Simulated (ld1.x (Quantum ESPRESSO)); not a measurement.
**Pseudopotential generation for Yb: TM, PBE**

Do these settings give a usable potential? It is generated, then checked for transferability, scattering, ghosts and hardness.

Program: ld1.x (Quantum ESPRESSO) 7.5. Reference atom: PBE, scalar-relativistic, spherical and spin-unpolarised. All values are calculated.

## 1. The atom and the settings

Typed settings, in words:

- element: ytterbium (Yb, Z = 70)
- type: norm-conserving Troullier–Martins (Kleinman–Bylander form)
- frozen core: [Xe]
- valence charge: 16
- reference configuration: 4f14 5d0 6s2 6p0
- partial waves: 6s (bound): rc 3.05 bohr; 6p (bound, empty): rc 4.20 bohr; 5d (bound, empty): rc 3.40 bohr; 4f (bound): rc 1.25 bohr
- local potential: all-electron potential smoothed inside 1.10 bohr (lloc = -1)
- core correction: Bessel-smoothed model core inside 1.20 bohr

The outer shells as boxes (Hund's rule for the drawing; the calculation is spin-unpolarised):

```
[Xe] core
4f [↑↓][↑↓][↑↓][↑↓][↑↓][↑↓][↑↓]
5d [  ][  ][  ][  ][  ]
6s [↑↓]
6p [  ][  ][  ]
```

The nodes and maxima of the atom's own shells, from an earlier all-electron run, set the scale for the radii.

All-electron outer shells of the reference configuration (PBE, scalar-relativistic, ld1.x):

```tsv
shell	level (eV)	outermost node (bohr)	outermost maximum (bohr)
5s	-54.92	0.58	1.07
5p	-27.42	0.62	1.24
6s	-3.92	1.47	3.28
4f	-3.01	–	0.49
6p	-1.11	1.81	4.66
5d	-0.67	0.70	2.12
```

## 2. The generation run

The input, Yb.in:

```
 &input
   title='Yb', zed=70., rel=1, dft='PBE', iswitch=3,
   config='[Xe] 4f14 5d0 6s2 6p0',
   nld=4, rlderiv=4.55, eminld=-2.0, emaxld=5.0, deld=0.02
 /
 &inputp
   pseudotype=2, tm=.true., lloc=-1, rcloc=1.10,
   nlcc=.true., new_core_ps=.true., rcore=1.20,
   file_pseudopw='Yb.UPF', file_wfcaegen='ae.wfc', file_wfcncgen='nc.wfc', file_beta='beta', file_chi='chi'
 /
4
6S  1  0   2.00   0.00  3.05  3.05  0.0
6P  2  1   0.00   0.00  4.20  4.20  0.0
5D  3  2   0.00   0.00  3.40  3.40  0.0
4F  4  3  14.00   0.00  1.25  1.25  0.0
 &test
   configts(1)='4f14 5d0 6s2 6p0'
 /
```

Run with:

```sh
$ ld1.x < Yb.in > Yb.out
```

The output, Yb.out (without the banner and most projector matrices):

```text
     Program LD1 v.7.5
     --------------------------- All-electron run ----------------------------

     Yb
     scalar relativistic calculation

     atomic number is 70.00
     dft =PBE   lsd =0 sic =0 latt =0  beta=0.20 tr2=1.0E-14
     Exchange-correlation= PBE
                           (   1   4   3   4   0   0   0)
     mesh =1269 r(mesh) =  99.63413 a.u. xmin = -7.00 dx = 0.01250
     1 Ry =  13.60569312 eV, c = 137.03599908

     n l     nl                  e(Ry)          e(Ha)          e(eV)
     1 0     1S 1( 2.00)     -4501.4844     -2250.7422    -61245.8154
     2 0     2S 1( 2.00)      -762.6556      -381.3278    -10376.4579
     2 1     2P 1( 6.00)      -672.0889      -336.0445     -9144.2359
     3 0     3S 1( 2.00)      -171.9014       -85.9507     -2338.8370
     3 1     3P 1( 6.00)      -144.6057       -72.3028     -1967.4603
     4 0     4S 1( 2.00)       -33.8182       -16.9091      -460.1197
     4 1     4P 1( 6.00)       -24.8609       -12.4305      -338.2503
     3 2     3D 1(10.00)      -111.3992       -55.6996     -1515.6638
     5 0     5S 1( 2.00)        -4.0368        -2.0184       -54.9231
     5 1     5P 1( 6.00)        -2.0154        -1.0077       -27.4211
     4 2     4D 1(10.00)       -13.0777        -6.5388      -177.9311
     4 3     4F 1(14.00)        -0.2214        -0.1107        -3.0118
     5 2     5D 1( 0.00)        -0.0489        -0.0245        -0.6658
     6 0     6S 1( 2.00)        -0.2880        -0.1440        -3.9184
     6 1     6P 1( 0.00)        -0.0813        -0.0406        -1.1057

     final scf error:  2.3E-15 reached in  38 iterations

     Etot =  -28119.618122 Ry,  -14059.809061 Ha, -382586.894903 eV

     Ekin =   30648.268580 Ry,   15324.134290 Ha,  416990.937056 eV
     Encl =  -69224.606105 Ry,  -34612.303052 Ha, -941848.747218 eV
     Eh   =   11042.278697 Ry,    5521.139348 Ha,  150237.855324 eV
     Exc  =    -585.559294 Ry,    -292.779647 Ha,   -7966.940066 eV

     normalization and overlap integrals

     s(1S/1S) =  1.000000  <r> =   0.0197  <r2> =    0.0005  r(max) =   0.0123
     s(2S/2S) =  1.000000  <r> =   0.0833  <r2> =    0.0082  r(max) =   0.0708
     s(2P/2P) =  1.000000  <r> =   0.0741  <r2> =    0.0067  r(max) =   0.0572
     s(3S/3S) =  1.000000  <r> =   0.2167  <r2> =    0.0537  r(max) =   0.1997
     s(3P/3P) =  1.000000  <r> =   0.2162  <r2> =    0.0542  r(max) =   0.1972
     s(4S/4S) =  1.000000  <r> =   0.4879  <r2> =    0.2688  r(max) =   0.4557
     s(4P/4P) =  1.000000  <r> =   0.5182  <r2> =    0.3057  r(max) =   0.4790
     s(3D/3D) =  1.000000  <r> =   0.1961  <r2> =    0.0451  r(max) =   0.1595
     s(5S/5S) =  1.000000  <r> =   1.2082  <r2> =    1.6466  r(max) =   1.0661
     s(5P/5P) =  1.000000  <r> =   1.4508  <r2> =    2.4071  r(max) =   1.2386
     s(4D/4D) =  1.000000  <r> =   0.5600  <r2> =    0.3644  r(max) =   0.4912
     s(4F/4F) =  1.000001  <r> =   0.7913  <r2> =    0.8865  r(max) =   0.4851
     s(5D/5D) =  1.000000  <r> =   3.9147  <r2> =   20.6167  r(max) =   2.1202
     s(6S/6S) =  1.000000  <r> =   3.9257  <r2> =   17.6385  r(max) =   3.2838
     s(6P/6P) =  1.000000  <r> =   5.8547  <r2> =   39.8916  r(max) =   4.6600

     ------------------------ End of All-electron run ------------------------

     --------------------- Generating NC pseudopotential ---------------------

      Generating local potential from pseudized AE potential:
      Matching radius rcloc =   1.1000

      Local pseudo, rcloc= 1.107 Estimated cut-off energy=    20.34 Ry

      Computing core charge for nlcc:

       r > 1.21 : true rho core
      Core charge pseudized with two Bessel functions
      Integrated core pseudo-charge :  12.45

      Wfc   6S  rcut= 3.085  Using Troullier-Martins method

      Wfc   6P  rcut= 4.164  Using Troullier-Martins method

      Wfc   5D  rcut= 3.409  Using Troullier-Martins method

      Wfc   4F  rcut= 1.254  Using Troullier-Martins method

     ------------------- End of pseudopotential generation -------------------

     [... the all-electron block is printed once more ...]


     Computing logarithmic derivative in   4.57348
     Computing logarithmic derivative in   4.57348
     Computing the partial wave expansion
     R is outside the sphere for l=    0 j= 0.00
     R is outside the sphere for l=    1 j= 0.00
     R is outside the sphere for l=    2 j= 0.00
     R is outside the sphere for l=    3 j= 0.00

     ---------------------- Testing the pseudopotential ----------------------

     Yb
     scalar relativistic calculation

     atomic number is 70.00   valence charge is 16.00
     dft =PBE   lsd =0 sic =0 latt =0  beta=0.20 tr2=1.0E-14
     mesh =1269 r(mesh) =  99.63413 xmin = -7.00 dx = 0.01250

     n l     nl             e AE (Ry)        e PS (Ry)    De AE-PS (Ry)
     4 3     4F   1(14.00)       -0.22136       -0.22136       -0.00000
     3 2     5D   1( 0.00)       -0.04894       -0.04894       -0.00000
     1 0     6S   1( 2.00)       -0.28800       -0.28800        0.00000
     2 1     6P   1( 0.00)       -0.08127       -0.08127       -0.00000

     eps = 9.0E-15  iter = 10

     Etot =  -28119.618122 Ry,  -14059.809061 Ha, -382586.894903 eV
     Etotps =  -252.313421 Ry,    -126.156711 Ha,   -3432.898980 eV

     Ekin =     492.772452 Ry,     246.386226 Ha,    6704.510766 eV
     Encl =    -717.859293 Ry,    -358.929647 Ha,   -9766.973248 eV
     Ehrt =     236.917011 Ry,     118.458506 Ha,    3223.420151 eV
     Ecxc =     -57.021074 Ry,     -28.510537 Ha,    -775.811230 eV
     (Ecc =     -17.504318 Ry,      -8.752159 Ha,    -238.158383 eV)
     Epseu=    -207.122518 Ry,    -103.561259 Ha,   -2818.045420 eV

     ---------------------- End of pseudopotential test ----------------------
```

Wall time 3.1 s (1 thread of Neoverse-V2, shared host). This counts the later configuration tests of the new file too.

Partial waves on a coarse radial grid (AE all-electron, PS pseudo):

| r (bohr) | 6p AE | 6p PS | 5d AE | 5d PS |
| --- | --- | --- | --- | --- |
| 0.210 | -0.0363 | 0.0014 | 0.0301 | 0.0033 |
| 0.420 | 0.0941 | 0.0058 | -0.1803 | 0.0245 |
| 0.630 | -0.0111 | 0.0132 | -0.0657 | 0.0749 |
| 0.840 | -0.1247 | 0.0237 | 0.1213 | 0.1540 |
| 1.050 | -0.1687 | 0.0375 | 0.2717 | 0.2505 |
| 1.260 | -0.1550 | 0.0549 | 0.3729 | 0.3464 |
| 1.470 | -0.1074 | 0.0760 | 0.4348 | 0.4251 |
| 1.680 | -0.0438 | 0.1009 | 0.4691 | 0.4774 |
| 1.890 | 0.0246 | 0.1296 | 0.4854 | 0.5031 |
| 2.100 | 0.0915 | 0.1618 | 0.4903 | 0.5082 |
| 2.310 | 0.1536 | 0.1969 | 0.4882 | 0.5010 |
| 2.520 | 0.2098 | 0.2338 | 0.4818 | 0.4887 |
| 2.730 | 0.2594 | 0.2712 | 0.4731 | 0.4757 |
| 2.940 | 0.3025 | 0.3075 | 0.4631 | 0.4636 |
| 3.150 | 0.3394 | 0.3411 | 0.4523 | 0.4523 |
| 3.360 | 0.3704 | 0.3708 | 0.4408 | 0.4408 |
| 3.570 | 0.3955 | 0.3956 | 0.4288 | 0.4288 |
| 3.780 | 0.4153 | 0.4153 | 0.4162 | 0.4162 |
| 3.990 | 0.4300 | 0.4300 | 0.4031 | 0.4031 |
| 4.200 | 0.4400 | 0.4400 | 0.3896 | 0.3896 |
| 4.410 | 0.4460 | 0.4460 | 0.3757 | 0.3757 |
| 4.620 | 0.4482 | 0.4482 | 0.3616 | 0.3616 |
| 4.830 | 0.4474 | 0.4474 | 0.3475 | 0.3475 |
| 5.040 | 0.4439 | 0.4439 | 0.3334 | 0.3334 |
| 5.250 | 0.4382 | 0.4382 | 0.3196 | 0.3196 |
| 5.460 | 0.4307 | 0.4307 | 0.3060 | 0.3060 |

[end of part 1 of 2]
